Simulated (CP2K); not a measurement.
# PM3 run of C2HClFIn (SMILES C#[C][In]([F])[Cl])

Aim: the energy change on altering one bond length of C2HClFIn at PM3, from 2 runs. 

The results are computed with CP2K 2026.2.

7 further runs of the same task are left out: 3 that didn't finish, 4 set aside as unsound or not needed.

## 1. The system as given

The species is C2HClFIn (6 atoms), meant as a singlet with charge 0. SMILES: `C#[C][In]([F])[Cl]`. Geometry: relaxed at PBE0-D4/def2-TZVP.

Bond lengths: C1–C2 1.206 Å, C2–In3 2.048 Å, In3–F4 1.933 Å, In3–Cl5 2.293 Å, C1–H6 1.067 Å. Angles: C1–C2–In3 179.4°, C2–In3–F4 120.7°, C2–In3–Cl5 127.6°, F4–In3–Cl5 111.7°, C2–C1–H6 179.8°.

## 2. The energy at PM3

Contents of run.inp:

```
&FORCE_EVAL
   METHOD QS
   &DFT
      CHARGE 0
      MULTIPLICITY 1
      ! Quickstep
      &QS
         METHOD PM3
         EPS_DEFAULT 1.0E-10
         &SE
            &COULOMB
               CUTOFF [angstrom] 50
               RC_RANGE [angstrom] 0
            &END COULOMB
            &EXCHANGE
               CUTOFF [angstrom] 50
               RC_RANGE [angstrom] 0
            &END EXCHANGE
         &END SE
      &END QS
      ! cluster boundary conditions
      &POISSON
         PERIODIC NONE
         POISSON_SOLVER ANALYTIC
      &END POISSON
      ! self-consistent field
      &SCF
         SCF_GUESS ATOMIC
         EPS_SCF 1.0E-06
         MAX_SCF 100
         ADDED_MOS 4
         &DIAGONALIZATION
            ALGORITHM STANDARD
         &END DIAGONALIZATION
         &MIXING
            METHOD DIRECT_P_MIXING
            ALPHA 0.4
         &END MIXING
      &END SCF
      &PRINT
         &MOMENTS
            PERIODIC F
            REFERENCE COM
            MAX_MOMENT 1
         &END MOMENTS
         &MO ON
            ENERGIES T
            OCCUPATION_NUMBERS T
            NDIGITS 6
            &EACH
               QS_SCF 0
            &END EACH
            ADD_LAST NUMERIC
         &END MO
         &HIRSHFELD OFF
         &END HIRSHFELD
      &END PRINT
   &END DFT
   &SUBSYS
      &CELL
         ABC [angstrom] 19.4 18.9 21.5
         PERIODIC NONE
      &END CELL
      &COORD
         C      1.088300     0.340300     1.700800
         C      0.438900     0.120100     0.708700
         In    -0.655800    -0.235700    -0.984700
         F     -1.773600    -1.806600    -1.123700
         Cl    -0.759200     1.049500    -2.880900
         H      1.661500     0.532400     2.579900
      &END COORD
      &TOPOLOGY
         &CENTER_COORDINATES
         &END CENTER_COORDINATES
      &END TOPOLOGY
   &END SUBSYS
&END FORCE_EVAL

&GLOBAL
   PROJECT run
   RUN_TYPE ENERGY
   PRINT_LEVEL MEDIUM
&END GLOBAL
```

Run with:

```
$ OMP_NUM_THREADS=1 cp2k.psmp run.inp > run.out
```

Standard output:

```text
CP2K| version string:                                       CP2K version 2026.2
[...]
 GLOBAL| Method name                                                        CP2K
[...]
 GLOBAL| Run type                                                         ENERGY
[...]
                             - Atoms:                                          6
[...]
                             - Spherical basis functions:                     21
[...]
 Number of electrons:                                                         26
[...]
     1 P_Mix/Diag. 0.40E+00    0.0     0.87815430       -34.6762187805 -3.47E+01
[...]
    19 DIIS/Diag.  0.18E-06    0.0     0.00000038       -39.0417323082 -3.72E-12
  *** SCF run converged in    19 steps ***
  Core-core repulsion energy [eV]:                           1158.59933046771926
  Core Hamiltonian energy [eV]:                             -1704.55072592433021
  Two-electron integral energy [eV]:                        -1032.85633761476083
  Electronic energy [eV]:                                   -2220.97889473171062
  Total energy [eV]:                                        -1062.37956426399137
  Atomic reference energy [eV]:                              1061.89204874584038
  Heat of formation [kcal/mol]:                               -11.24237581584290
[...]
 SE_DIPOLE| Moment [Debye]         -1.52724154      -1.94445700      -0.45536688
 SE_DIPOLE| Derivative [a.u.]       0.00000000       0.00000000       0.00000000
 ENERGY| Total FORCE_EVAL ( QS ) energy [hartree]            -39.041732308223722
[...]
```

It took 0.22 s on 1 thread of Arm Neoverse V2, shared host.

## 3. The distorted shape at the same level

Contents of gas.inp:

```
&GLOBAL
  PROJECT gas
  RUN_TYPE ENERGY
  PRINT_LEVEL MEDIUM
&END

&FORCE_EVAL
  METHOD Quickstep
  &DFT
    ! Quickstep
    &QS
      METHOD PM3
      EPS_DEFAULT 1.0E-10
      &SE
        &COULOMB
          CUTOFF [angstrom] 50
          RC_RANGE [angstrom] 0
        &END
        &EXCHANGE
          CUTOFF [angstrom] 50
          RC_RANGE [angstrom] 0
        &END
      &END
    &END
    &POISSON
      PERIODIC NONE
      POISSON_SOLVER ANALYTIC
    &END
    ! SCF settings
    &SCF
      SCF_GUESS ATOMIC
      EPS_SCF 1.0E-06
      MAX_SCF 100
      ADDED_MOS 4
      &DIAGONALIZATION
        ALGORITHM STANDARD
      &END
      &MIXING
        METHOD DIRECT_P_MIXING
        ALPHA 0.4
      &END
    &END
    ! extra output
    &PRINT
      &MOMENTS
        PERIODIC F
        REFERENCE COM
        MAX_MOMENT 1
      &END
      &MO ON
        ENERGIES T
        OCCUPATION_NUMBERS T
        NDIGITS 6
        &EACH
          QS_SCF 0
        &END
        ADD_LAST NUMERIC
      &END
      &HIRSHFELD OFF
      &END
    &END
  &END
  &SUBSYS
    &CELL
      ABC 19.4 19.2 22
      PERIODIC NONE
    &END
    &COORD
      C      1.119318    -0.045235     2.269623
      C      0.469918    -0.265435     1.277523
      In    -0.624782    -0.621235    -0.415877
      F     -1.742582    -2.192135    -0.554877
      Cl    -0.759200     1.049500    -2.880900
      H      1.692518     0.146865     3.148723
    &END
    &TOPOLOGY
      &CENTER_COORDINATES
      &END
    &END
  &END
&END
```

Run with:

```
$ OMP_NUM_THREADS=1 cp2k.psmp -i gas.inp > gas.out 2>&1
```

Standard output:

```text
CP2K| version string:                                       CP2K version 2026.2
[...]
 GLOBAL| Method name                                                        CP2K
[...]
 GLOBAL| Run type                                                         ENERGY
[...]
                             - Atoms:                                          6
[...]
                             - Spherical basis functions:                     21
[...]
 Number of electrons:                                                         26
[...]
     1 P_Mix/Diag. 0.40E+00    0.0     0.87216531       -34.7585526760 -3.48E+01
[...]
    20 DIIS/Diag.  0.21E-06    0.0     0.00000027       -38.9912467225 -2.55E-12
  *** SCF run converged in    20 steps ***
  Core-core repulsion energy [eV]:                           1088.08589571505627
  Core Hamiltonian energy [eV]:                             -1703.66713111543618
  Two-electron integral energy [eV]:                         -890.84909242434867
  Electronic energy [eV]:                                   -2149.09167732761034
  Total energy [eV]:                                        -1061.00578161255430
  Atomic reference energy [eV]:                              1061.89204874584038
  Heat of formation [kcal/mol]:                                20.43780723826992
[...]
 SE_DIPOLE| Moment [Debye]         -1.67220134      -1.05646443      -1.91067267
 SE_DIPOLE| Derivative [a.u.]       0.00000000       0.00000000       0.00000000
 ENERGY| Total FORCE_EVAL ( QS ) energy [hartree]            -38.991246722533596
[...]
```

It took 0.22 s on 1 thread of Arm Neoverse V2, shared host.

## 4. Outcome

Level: PM3.

```
                                                           quantity           value
                                          first shape: total energy    -39.04173 Eh
                                         first shape: dipole moment          2.51 D
                                           first shape: HOMO energy       -11.10 eV
                                           first shape: LUMO energy        -2.99 eV
                                         first shape: HOMO–LUMO gap         8.10 eV
                                     first shape: heat of formation  -11.2 kcal/mol
                                      distorted shape: total energy    -38.99125 Eh
                                     distorted shape: dipole moment          2.75 D
                                       distorted shape: HOMO energy       -10.60 eV
                                       distorted shape: LUMO energy        -3.17 eV
                                     distorted shape: HOMO–LUMO gap         7.43 eV
                                 distorted shape: heat of formation   20.4 kcal/mol
energy change with the In3–Cl5 bond stretched from 2.293 to 2.981 Å        1.374 eV
```

In words: With the In3–Cl5 bond stretched from 2.293 to 2.981 Å the energy rises by 1.37 eV (133 kJ/mol). The first shape isn't relaxed at this level, so the change isn't measured from a minimum.
